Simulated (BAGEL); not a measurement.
# AsBr3 (arsenous tribromide) at HF/cc-pVDZ (density fitting with cc-pvqz-jkfit)

Aim: the vertical singlet–triplet gap of AsBr3 (arsenous tribromide) at HF/cc-pVDZ (density fitting with cc-pvqz-jkfit), from 2 runs. 

Program for the calculation: BAGEL 1.2.2.

## Step 1: Starting point

AsBr3 has 4 atoms, charge 0, and is taken as a singlet. As SMILES, `Br[As](Br)Br`. The shape is that of a PBE0-D4/def2-TZVP optimisation.

Bond lengths: Br1–As2 2.334 Å, As2–Br3 2.334 Å, As2–Br4 2.334 Å. Angles: Br1–As2–Br3 100.1°, Br1–As2–Br4 100.1°, Br3–As2–Br4 100.1°.

## Step 2: A single-point energy at HF/cc-pVDZ (density fitting with cc-pvqz-jkfit)

Input file hf.json:

```json
{ "bagel": [

{
  "title": "molecule",
  "basis": "cc-pvdz.json",
  "df_basis": "cc-pvqz-jkfit",
  "angstrom": true,
  "geometry": [
    { "atom": "Br", "xyz": [       0.779010,       0.506390,       1.865670 ] },
    { "atom": "As", "xyz": [      -0.764320,      -0.142470,       0.239520 ] },
    { "atom": "Br", "xyz": [       0.404740,      -1.898580,      -0.758720 ] },
    { "atom": "Br", "xyz": [      -0.419420,       1.534660,      -1.346470 ] }
  ]
},

{ "title": "hf" },

{ "title": "print", "file": "orbitals.molden", "orbitals": true }

]}
```

The basis set cc-pVDZ is read from a file made from the Basis Set Exchange's data (not shown).

Command:

```bash
$ BAGEL_NUM_THREADS=1 BAGEL hf.json > hf.out
```

Log:

```text
* using 1 threads per process

  ===============================================================
  ===============================================================

  *** Geometry ***

  { "atom" : "Br", "xyz" : [      1.472116,      0.956938,      3.525605 ] },
  { "atom" : "As", "xyz" : [     -1.444355,     -0.269229,      0.452627 ] },
  { "atom" : "Br", "xyz" : [      0.764848,     -3.587796,     -1.433773 ] },
  { "atom" : "Br", "xyz" : [     -0.792589,      2.900087,     -2.544460 ] },

  Number of auxiliary basis functions:      872

  Since a DF basis is specified, we compute 2- and 3-index integrals:
    o Being stored without compression. Storage requirement is 0.081 GB

  Number of basis functions:      108
  Number of electrons      :      138

    * METHOD: MOLECULE                             1.09

  *** RHF ***

  === Nuclear Repulsion ===
  1328.9557624476

      * DIIS with orbital gradients will be used.

  === RHF iteration (cc-pvdz.json) ===
      0      -9951.28315146          0.00912594           0.76
      1      -9951.35125238          0.00663997           0.75
      2      -9951.40810421          0.00066746           0.77
      3      -9951.41006296          0.00016376           0.72
      4      -9951.41024468          0.00006257           0.74
      5      -9951.41027305          0.00001530           0.75
      6      -9951.41027390          0.00000262           0.76
      7      -9951.41027392          0.00000071           0.70
      8      -9951.41027392          0.00000028           0.70
      9      -9951.41027392          0.00000011           0.73
     10      -9951.41027392          0.00000003           0.70
     11      -9951.41027392          0.00000001           0.68
    * SCF iteration converged.

    * Permanent dipole moment:
           (    0.558173,     0.104048,    -0.174838) a.u.

    * METHOD: HF                                   9.55

    * METHOD: PRINT                                0.03

  ===============================================================
```

Run time: 11 s. Hardware: 1 thread of Arm Neoverse V1, shared host; peak memory 0.38 GiB.

## Step 3: The triplet at the same level

Input file calc.json:

```json
{ "bagel": [

{
  "title": "molecule",
  "basis": "cc-pvdz.json",
  "df_basis": "cc-pvqz-jkfit",
  "angstrom": true,
  "geometry": [
    { "atom": "Br", "xyz": [       0.779010,       0.506390,       1.865670 ] },
    { "atom": "As", "xyz": [      -0.764320,      -0.142470,       0.239520 ] },
    { "atom": "Br", "xyz": [       0.404740,      -1.898580,      -0.758720 ] },
    { "atom": "Br", "xyz": [      -0.419420,       1.534660,      -1.346470 ] }
  ]
},

{
  "title": "uhf",
  "nopen": 2
},

{
  "title": "print",
  "file": "orbitals.molden",
  "orbitals": true
}

]}
```

The basis set cc-pVDZ is read from a file made from the Basis Set Exchange's data (not shown).

Command:

```bash
$ BAGEL_NUM_THREADS=1 BAGEL calc.json > calc.out
```

Log:

```text
* using 1 threads per process

  ===============================================================
  ===============================================================

  *** Geometry ***

  { "atom" : "Br", "xyz" : [      1.472116,      0.956938,      3.525605 ] },
  { "atom" : "As", "xyz" : [     -1.444355,     -0.269229,      0.452627 ] },
  { "atom" : "Br", "xyz" : [      0.764848,     -3.587796,     -1.433773 ] },
  { "atom" : "Br", "xyz" : [     -0.792589,      2.900087,     -2.544460 ] },

  Number of auxiliary basis functions:      872

  Since a DF basis is specified, we compute 2- and 3-index integrals:
    o Being stored without compression. Storage requirement is 0.081 GB

  Number of basis functions:      108
  Number of electrons      :      138

    * METHOD: MOLECULE                             1.12

  *** Open-shell HF ***

  === Nuclear Repulsion ===
  1328.9557624476

      * DIIS with orbital gradients will be used.

  === UHF iteration (cc-pvdz.json) ===
      0      -9951.12941496          0.01586939           1.57
      1      -9951.19743640          0.01186729           1.59
      2      -9951.22908686          0.00813286           1.56
      3      -9951.25262844          0.00050788           1.60
      4      -9951.25367288          0.00019324           1.61
      5      -9951.25399330          0.00009973           1.59
      6      -9951.25413493          0.00004772           1.59
      7      -9951.25418084          0.00001804           1.59
      8      -9951.25418489          0.00000874           1.60
      9      -9951.25418530          0.00000389           1.62
     10      -9951.25418538          0.00000174           1.56
     11      -9951.25418539          0.00000107           1.62
     12      -9951.25418540          0.00000047           1.59
     13      -9951.25418540          0.00000020           1.63
     14      -9951.25418540          0.00000014           1.60
     15      -9951.25418540          0.00000012           1.60
     16      -9951.25418540          0.00000012           1.60
     17      -9951.25418540          0.00000012           1.60
     18      -9951.25418540          0.00000012           1.59
     19      -9951.25418540          0.00000011           1.61
     20      -9951.25418540          0.00000003           1.59
     21      -9951.25418540          0.00000001           1.63
     22      -9951.25418540          0.00000001           1.57
    * SCF iteration converged.

    * S^2 (UHF) is 2.0720

    * Permanent dipole moment:
           (    0.720342,     0.134275,    -0.225716) a.u.

    * METHOD: UHF                                 37.68

    * METHOD: PRINT                                0.03

  ===============================================================
```

Run time: 39 s. Hardware: 1 thread of Arm Neoverse V1, shared host; peak memory 0.38 GiB.

## Step 4: Outcome

At HF/cc-pVDZ (density fitting with cc-pvqz-jkfit):

```
                                        quantity           value
                           singlet: total energy  -9951.41027 Eh
                          singlet: dipole moment          1.51 D
                            singlet: HOMO energy       -10.50 eV
                            singlet: LUMO energy         1.07 eV
                          singlet: HOMO–LUMO gap        11.57 eV
                           triplet: total energy  -9951.25419 Eh
                          triplet: dipole moment          1.95 D
                                   triplet: ⟨S²⟩           2.072
vertical energy of the triplet above the singlet        4.247 eV
```

**Reading.** At this shape the triplet lies 4.25 eV (98 kcal/mol) above the singlet.
